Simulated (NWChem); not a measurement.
# A workflow on the pair CH3AlO···H2O

We compute the energy (singlet CH5AlO2, B97-D/STO-3G), then the energy (singlet CH3AlO, B97-D/STO-3G), then a single-point energy (singlet H2O, B97-D/STO-3G), then the energy (singlet CH3AlO, B97-D/STO-3G), then the energy (singlet H2O, B97-D/STO-3G) of CH5AlO2 and its partners. 

The calculation is run with NWChem 7.3.0.

### Step 1. The molecule

CH5AlO2: 9 atoms, total charge 0, spin state singlet. The two molecules were placed rigidly side by side, at 1 times their contact distance; the pair isn't optimised.

Bond lengths: C1–Al2 1.935 Å, Al2–O3 1.596 Å, C1–H4 1.092 Å, C1–H5 1.092 Å, C1–H6 1.092 Å, O7–H8 0.960 Å, O7–H9 0.960 Å. Angles: C1–Al2–O3 180.0°, Al2–C1–H4 110.5°, Al2–C1–H5 110.5°, Al2–C1–H6 110.5°, H4–C1–H5 108.4°, H4–C1–H6 108.4°, H5–C1–H6 108.4°, H8–O7–H9 105.1°.

### Step 2. The energy at B97-D/STO-3G (run 1)

ch5alo2.nw

```
start ch5alo2
title "CH5AlO2"
memory stack 880 mb heap 220 mb global 1100 mb

geometry units bohr noautosym nocenter noautoz
  C  -0.77954982  0.94149935 -0.59601962
  Al  1.31653440 -1.58997777  1.00627916
  O   3.04563380 -3.67793616  2.32833156
  H   0.12317235  2.79513171 -0.49869872
  H  -2.61466286  1.05998518  0.34166248
  H  -1.09116566  0.47133549 -2.58155486
  O  -4.87303676  5.90097218 -0.84754217
  H  -3.06747903  6.06418783 -0.88467529
  H  -5.37904872  5.87171922 -2.58849015
end

basis spherical bse
  * library STO-3G
end

dft
  xc becke97-d
  mult 1
  grid fine
  convergence energy 1e-08
  iterations 100
  mulliken
  print low
end

task dft energy
```

Run with:

```console
$ nwchem ch5alo2.nw > ch5alo2.out
```

Output:

```text
[...]
 d= 0,ls=0.0,diis     1   -427.9295300013 -5.55D+02  2.17D-01  1.48D+00     0.4
[...]
 d= 0,ls=0.0,diis    13   -428.3415340222 -7.04D-10  2.71D-07  1.03D-10     3.8
         Total DFT energy =     -428.341534022172
      One electron energy =     -848.964368884011
           Coulomb energy =      337.119862987898
    Exchange-Corr. energy =      -43.390010065482
 Nuclear repulsion energy =      126.898096895425
    Dispersion correction =       -0.005114956002
[...]
      Total Density - Mulliken Population Analysis
     ---------------------------------------------
    Atom       Charge   Shell Charges
 -----------   ------   -------------------------------------------------------
    1 C    6     6.42   1.99  1.26  3.16
    2 Al  13    12.35   2.00  1.98  5.79  1.05  1.53
    3 O    8     8.41   2.00  1.95  4.45
    4 H    1     0.95   0.95
    5 H    1     0.93   0.93
    6 H    1     0.94   0.94
    7 O    8     8.37   2.00  1.86  4.51
    8 H    1     0.81   0.81
    9 H    1     0.82   0.82
[...]
```

Run time: 4.5 s. Hardware: 1 thread of Intel Xeon 6975P-C (Granite Rapids), shared host; peak memory 0.12 GiB.

### Step 3. CH3AlO: a single-point energy at B97-D/STO-3G (run 2)

m1.nw

```
echo
start m1
memory stack 880 mb heap 220 mb global 1100 mb
charge 0

geometry noautosym nocenter noautoz
 C    -0.412520    0.498220   -0.315400
 Al    0.696680   -0.841380    0.532500
 O     1.611680   -1.946280    1.232100
 H     0.065180    1.479120   -0.263900
 H    -1.383620    0.560920    0.180800
 H    -0.577420    0.249420   -1.366100
end

basis spherical bse
 C library STO-3G
 Al library STO-3G
 O library STO-3G
 H library STO-3G
end

dft
 xc becke97-d
 grid fine
 convergence energy 1e-08
 iterations 100
 mulliken
 noprint "final vectors analysis"
end

task dft
```

Run with:

```console
$ nwchem m1.nw > m1.out
```

Output:

```text
[...]
          Wavefunction type:  closed shell.
          No. of atoms     :     6
          No. of electrons :    30
[...]
          Charge           :     0
          Spin multiplicity:     1
[...]
          AO basis - number of functions:    22
[...]
              XC Information
              --------------
                   Becke 97-D Method XC Functional
                  Becke 1997-D Exchange Functional  1.000
                Becke 1997-D Correlation Potential  1.000
[...]
 d= 0,ls=0.0,diis     1   -352.6794010170 -4.37D+02  2.81D-01  1.23D+00     0.3
[...]
 d= 0,ls=0.0,diis    12   -353.0476148633 -2.78D-09  2.77D-07  6.28D-11     2.0
         Total DFT energy =     -353.047614863332
      One electron energy =     -659.054924473596
           Coulomb energy =      256.058426693721
    Exchange-Corr. energy =      -33.957632192177
 Nuclear repulsion energy =       83.909559255682
    Dispersion correction =       -0.003044146963
[...]
      Total Density - Mulliken Population Analysis
     ---------------------------------------------
    Atom       Charge   Shell Charges
 -----------   ------   -------------------------------------------------------
    1 C    6     6.42   1.99  1.26  3.16
    2 Al  13    12.35   2.00  1.98  5.79  1.05  1.53
    3 O    8     8.41   2.00  1.95  4.46
    4 H    1     0.94   0.94
    5 H    1     0.94   0.94
    6 H    1     0.94   0.94
[...]
```

It took 2.5 s on 1 thread of Intel Xeon 6975P-C (Granite Rapids), shared host; peak memory 0.12 GiB.

### Step 4. H2O: the energy at B97-D/STO-3G (run 3)

mymol.nw

```
start mymol
memory total 2200 mb
geometry noautosym nocenter noautoz
  O     -2.578700     3.122660    -0.448500
  H     -1.623240     3.209030    -0.468150
  H     -2.846470     3.107180    -1.369770
end
basis "ao basis" spherical bse
  O library STO-3G
  H library STO-3G
end
dft
  xc becke97-d
  grid fine
  convergence energy 1e-08
  maxiter 100
  mulliken
  print low
end
task dft energy
```

Run with:

```console
$ nwchem mymol.nw > mymol.out
```

Output:

```text
[...]
 d= 0,ls=0.0,diis     1    -75.2494588387 -8.44D+01  1.51D-01  2.51D-01     0.1
[...]
 d= 0,ls=0.0,diis     6    -75.2921893459 -5.09D-12  6.24D-08  6.36D-14     0.3
         Total DFT energy =      -75.292189345888
      One electron energy =     -122.325936969778
           Coulomb energy =       47.294412095587
    Exchange-Corr. energy =       -9.431932554003
 Nuclear repulsion energy =        9.171315144753
    Dispersion correction =       -0.000047062447
[...]
      Total Density - Mulliken Population Analysis
     ---------------------------------------------
    Atom       Charge   Shell Charges
 -----------   ------   -------------------------------------------------------
    1 O    8     8.37   2.00  1.86  4.51
    2 H    1     0.82   0.82
    3 H    1     0.82   0.82
[...]
```

Run time: 0.78 s. Hardware: 1 thread of Intel Xeon 6975P-C (Granite Rapids), shared host; peak memory 0.11 GiB.

### Step 5. CH3AlO among ghost functions: a single-point energy at B97-D/STO-3G (with ghost functions) (run 4)

struct.nw

```
start struct
memory total 2200 mb

geometry noautosym nocenter noautoz
   C    -0.412520    0.498220   -0.315400
   Al    0.696680   -0.841380    0.532500
   O     1.611680   -1.946280    1.232100
   H     0.065180    1.479120   -0.263900
   H    -1.383620    0.560920    0.180800
   H    -0.577420    0.249420   -1.366100
   bqO     -2.578700     3.122660    -0.448500
   bqH     -1.623240     3.209030    -0.468150
   bqH     -2.846470     3.107180    -1.369770
end

basis spherical bse
   C library STO-3G
   Al library STO-3G
   O library STO-3G
   H library STO-3G
   bqO library O STO-3G
   bqH library H STO-3G
end

dft
   xc becke97-d
   grid fine
   convergence energy 1e-08
   maxiter 100
   mulliken
   noprint "final vectors analysis"
end

task dft energy
```

Run with:

```console
$ nwchem struct.nw > struct.out
```

Output:

```text
[...]
          Wavefunction type:  closed shell.
          No. of atoms     :     9
          No. of electrons :    30
[...]
          Charge           :     0
          Spin multiplicity:     1
[...]
          AO basis - number of functions:    29
[...]
              XC Information
              --------------
                   Becke 97-D Method XC Functional
                  Becke 1997-D Exchange Functional  1.000
                Becke 1997-D Correlation Potential  1.000
[...]
 d= 0,ls=0.0,diis     1   -352.6795723027 -4.37D+02  2.13D-01  1.23D+00     0.4
[...]
 d= 0,ls=0.0,diis    12   -353.0478429055 -2.53D-09  2.09D-07  6.14D-11     3.4
         Total DFT energy =     -353.047842905470
      One electron energy =     -659.048284495605
           Coulomb energy =      256.050891276264
    Exchange-Corr. energy =      -33.956964794849
 Nuclear repulsion energy =       83.909559255682
    Dispersion correction =       -0.003044146963
[...]
      Total Density - Mulliken Population Analysis
     ---------------------------------------------
    Atom       Charge   Shell Charges
 -----------   ------   -------------------------------------------------------
    1 C    6     6.42   1.99  1.26  3.16
    2 Al  13    12.35   2.00  1.98  5.79  1.05  1.53
    3 O    8     8.41   2.00  1.95  4.46
    4 H    1     0.94   0.94
    5 H    1     0.94   0.94
    6 H    1     0.94   0.94
    7 X    0     0.00   0.00  0.00  0.00
    8 X    0     0.00   0.00
    9 X    0     0.00   0.00
[...]
```

It took 3.9 s on 1 thread of Intel Xeon 6975P-C (Granite Rapids), shared host; peak memory 0.12 GiB.

### Step 6. H2O among ghost functions: a single-point energy at B97-D/STO-3G (with ghost functions) (run 5)

h2o.nw

```
start h2o
memory 2200 mb

geometry units angstrom noautosym nocenter noautoz
 O    -2.578700    3.122660   -0.448500
 H    -1.623240    3.209030   -0.468150
 H    -2.846470    3.107180   -1.369770
 bqC     -0.412520     0.498220    -0.315400
 bqAl     0.696680    -0.841380     0.532500
 bqO      1.611680    -1.946280     1.232100
 bqH      0.065180     1.479120    -0.263900
 bqH     -1.383620     0.560920     0.180800
 bqH     -0.577420     0.249420    -1.366100
end

basis spherical bse
 O library STO-3G
 H library STO-3G
 bqC library C STO-3G
 bqAl library Al STO-3G
 bqO library O STO-3G
 bqH library H STO-3G
end

dft
 xc becke97-d
 grid fine
 convergence energy 1e-08
 maxiter 100
 mulliken
 print low
end

task dft energy
```

Run with:

```console
$ nwchem h2o.nw > h2o.out
```

Output:

```text
[...]
 d= 0,ls=0.0,diis     1    -75.2498797090 -8.44D+01  3.64D-02  2.51D-01     0.3
[...]
 d= 0,ls=0.0,diis     6    -75.2925647991 -2.06D-11  2.09D-07  1.22D-11     1.6
         Total DFT energy =      -75.292564799085
      One electron energy =     -122.320781313806
           Coulomb energy =       47.287964762721
    Exchange-Corr. energy =       -9.431016330306
 Nuclear repulsion energy =        9.171315144753
    Dispersion correction =       -0.000047062447
[...]
      Total Density - Mulliken Population Analysis
     ---------------------------------------------
    Atom       Charge   Shell Charges
 -----------   ------   -------------------------------------------------------
    1 O    8     8.37   2.00  1.86  4.51
    2 H    1     0.82   0.82
    3 H    1     0.81   0.81
    4 X    0     0.00   0.00  0.00  0.00
    5 X    0     0.00   0.00  0.00 -0.00  0.00  0.00
    6 X    0     0.00   0.00  0.00  0.00
    7 X    0     0.00   0.00
    8 X    0     0.00   0.00
    9 X    0     0.00   0.00
[...]
```

Run time: 2.1 s. Hardware: 1 thread of Intel Xeon 6975P-C (Granite Rapids), shared host; peak memory 0.12 GiB.

### Step 7. Outcome

```
                                                                                                                 quantity          value
                                                                                        run 1, B97-D/STO-3G: total energy  -428.34153 Eh
                                                                                   run 1, B97-D/STO-3G: dispersion energy  -13.43 kJ/mol
                                                                                                     CH3AlO: total energy  -353.04761 Eh
                                                                                                    CH3AlO: dipole moment         2.02 D
                                                                                                CH3AlO: dispersion energy   -7.99 kJ/mol
                                                                                                        H2O: total energy   -75.29219 Eh
                                                                                                   H2O: dispersion energy   -0.12 kJ/mol
                                                                               CH3AlO among ghost functions: total energy  -353.04784 Eh
                                                                              CH3AlO among ghost functions: dipole moment         2.00 D
                                                                          CH3AlO among ghost functions: dispersion energy   -7.99 kJ/mol
                                                                                  H2O among ghost functions: total energy   -75.29256 Eh
                                                                             H2O among ghost functions: dispersion energy   -0.12 kJ/mol
              interaction energy of the rigid parts CH3AlO and H2O (parts in their own basis; closest atoms 2.43 Å apart)      -0.047 eV
interaction energy of the rigid parts CH3AlO and H2O (parts in the whole basis, counterpoise; closest atoms 2.43 Å apart)      -0.031 eV
```

What this shows: The interaction energy of the rigid parts CH3AlO and H2O (parts in their own basis; closest atoms 2.43 Å apart) is −0.05 eV (−4.5 kJ/mol): the parts attract. Without counterpoise this holds the superposition error of the basis. The interaction energy of the rigid parts CH3AlO and H2O (parts in the whole basis, counterpoise; closest atoms 2.43 Å apart) is −0.03 eV (−3.0 kJ/mol): the parts attract. The basis-set superposition error is 1.6 kJ/mol.
